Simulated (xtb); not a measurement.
**CH6NOSi (SMILES C[N][SiH2]O): GFN2-xTB**

Aim: a geometry optimisation of CH6NOSi. 

The calculation is run with xtb 6.7.1.

3 further runs of the same task are left out: 3 set aside as unsound or not needed.

### Step 1. The molecule

CH6NOSi has 10 atoms, charge 0, and is taken as a doublet. As SMILES, `C[N][SiH2]O`. Geometry: a rough force-field guess. This is one conformer, not always the lowest. The run starts from this shape.

Bond lengths: C1–N2 1.411 Å, N2–Si3 1.772 Å, Si3–O4 1.679 Å, C1–H5 1.101 Å, C1–H6 1.160 Å, C1–H7 1.099 Å, Si3–H8 1.468 Å, Si3–H9 1.420 Å, O4–H10 0.896 Å. Some angles: C1–N2–Si3 114.9°, N2–Si3–O4 96.7°, N2–C1–H5 115.4°, N2–C1–H6 113.8°, N2–C1–H7 114.7°, N2–Si3–H8 108.3°, N2–Si3–H9 111.7°, O4–Si3–H8 110.6°, O4–Si3–H9 113.8°, Si3–O4–H10 112.2°.

### Step 2. A structure relaxation at GFN2-xTB

Contents of coord:

```
$coord
      1.370240412966      2.545083144646     -0.232814258554  c
      1.419373292206     -0.120564526751     -0.288561179230  n
     -1.537859120220     -1.595495767022      0.249821793676  si
     -0.489061121053     -4.586932222304      0.101100347667  o
      0.674443253879      3.389790722354      1.537670147608  h
      0.030235617994      3.437033875469     -1.720973581697  h
      3.197983520704      3.456309081941     -0.610381538254  h
     -2.364047381907     -0.979445050394      2.825518501540  h
     -3.319681883130     -0.974531762470     -1.658045701747  h
      1.175220676905     -4.667812500438     -0.197854325248  h
$end
```

Command:

```console
$ xtb coord --json --opt --chrg 0 -u 1 > out.txt 2> xtb.err
```

The program printed:

```text
* xtb version 6.7.1
[...]
          :  # basis functions                  28          :
[...]
          :  # electrons                        25          :
[...]
          :  Hamiltonian                  GFN2-xTB          :
[...]
          :  net charge                          0          :
          :  unpaired electrons                  1          :
[...]
   *** convergence criteria satisfied after 14 iterations ***
[...]
   *** GEOMETRY OPTIMIZATION CONVERGED AFTER 10 ITERATIONS ***
[...]
   *** convergence criteria satisfied after 3 iterations ***
[...]
         ::                     SUMMARY                     ::
         :::::::::::::::::::::::::::::::::::::::::::::::::::::
         :: total energy             -13.908612791944 Eh    ::
         :: gradient norm              0.000727965712 Eh/a0 ::
         :: HOMO-LUMO gap              6.148317309466 eV    ::
         ::.................................................::
         :: SCC energy               -14.042712524410 Eh    ::
         :: -> isotropic ES            0.047445366413 Eh    ::
         :: -> anisotropic ES          0.002761434194 Eh    ::
         :: -> anisotropic XC          0.004964750454 Eh    ::
         :: -> dispersion             -0.004674416749 Eh    ::
         :: repulsion energy           0.134099732466 Eh    ::
         :: add. restraining           0.000000000000 Eh    ::
         :: total charge              -0.000000000000 e     ::
         :::::::::::::::::::::::::::::::::::::::::::::::::::::
[...]
        13        1.2435           -0.3666121              -9.9760 (HOMO)
        14                         -0.1406656              -3.8277 (LUMO)
[...]
     #   Z          covCN         q      C6AA      α(0)
     1   6 c        3.704    -0.016    21.011     6.553
     2   7 n        1.730    -0.309    28.777     7.937
     3  14 si       3.454     0.507   102.610    19.727
     4   8 o        1.576    -0.495    22.838     6.449
     5   1 h        0.923     0.054     2.266     2.354
     6   1 h        0.923     0.055     2.256     2.349
     7   1 h        0.924     0.055     2.258     2.350
     8   1 h        0.917    -0.078     4.863     3.449
     9   1 h        0.917    -0.078     4.851     3.445
    10   1 h        0.811     0.305     0.706     1.319
[...]
     #   Z sym  total        # sym  WBO       # sym  WBO       # sym  WBO
 ---------------------------------------------------------------------------
     1   6 c    3.967 --     2 n    1.154     7 h    0.960     5 h    0.930
                             6 h    0.930
     2   7 n    2.545 --     3 si   1.193     1 c    1.154
     3  14 si   4.042 --     2 n    1.193     4 o    1.146     9 h    0.842
                             8 h    0.842
     4   8 o    2.144 --     3 si   1.146    10 h    0.889
     5   1 h    0.966 --     1 c    0.930
     6   1 h    0.966 --     1 c    0.930
     7   1 h    0.975 --     1 c    0.960
     8   1 h    0.964 --     3 si   0.842
     9   1 h    0.964 --     3 si   0.842
    10   1 h    0.907 --     4 o    0.889
 ---------------------------------------------------------------------------
[...]
molecular dipole:
                 x           y           z       tot (Debye)
 q only:        0.235       0.606      -0.043
   full:        0.228       0.742      -0.041       1.977
molecular quadrupole (traceless):
[...]
          | TOTAL ENERGY              -13.908612791944 Eh   |
          | GRADIENT NORM               0.000727965712 Eh/α |
          | HOMO-LUMO GAP               6.148317309466 eV   |
           -------------------------------------------------
[...]
```

Standard error:

```text
normal termination of xtb
```

Run time: 0.11 s. Hardware: 1 thread of Intel Xeon Platinum 8259CL at 2.50GHz (Skylake/Cascade Lake), shared host.

Step by step:

```
step  energy from the first frame kept (eV)
   0                                 0.0000
   1                                -0.3352
   2                                -0.4282
   3                                -0.4538
   4                                -0.4642
   5                                -0.4686
   6                                -0.4700
   7                                -0.4704
   8                                -0.4705
   9                                -0.4706
```

After the run. Bond lengths: C1–N2 1.391 Å, N2–Si3 1.697 Å, Si3–O4 1.625 Å, C1–H5 1.099 Å, C1–H6 1.098 Å, C1–H7 1.095 Å, Si3–H8 1.469 Å, Si3–H9 1.468 Å, O4–H10 0.954 Å. Some angles: C1–N2–Si3 131.6°, N2–Si3–O4 107.5°, N2–C1–H5 111.8°, N2–C1–H6 111.7°, N2–C1–H7 109.7°, N2–Si3–H8 112.1°, N2–Si3–H9 112.3°, O4–Si3–H8 107.4°, O4–Si3–H9 107.2°, Si3–O4–H10 119.0°.

### Step 3. Results

Level: GFN2-xTB.

| quantity | value |
| --- | --- |
| total energy at the end | -13.90861 Eh |
| dipole moment | 1.98 D |
| HOMO energy (partly filled) | -9.98 eV |
| LUMO energy | -3.83 eV |
| dispersion energy | -12.27 kJ/mol |
| mean polarisability (D4 model) | 55.9 bohr³ |

**Reading.** At the final geometry: Bond lengths: C1–N2 1.391 Å, N2–Si3 1.697 Å, Si3–O4 1.625 Å, C1–H5 1.099 Å, C1–H6 1.098 Å, C1–H7 1.095 Å, Si3–H8 1.469 Å, Si3–H9 1.468 Å, O4–H10 0.954 Å. Some angles: C1–N2–Si3 131.6°, N2–Si3–O4 107.5°, N2–C1–H5 111.8°, N2–C1–H6 111.7°, N2–C1–H7 109.7°, N2–Si3–H8 112.1°, N2–Si3–H9 112.3°, O4–Si3–H8 107.4°, O4–Si3–H9 107.2°, Si3–O4–H10 119.0°. The optimisation took 10 steps and changed the energy by -0.471 eV.
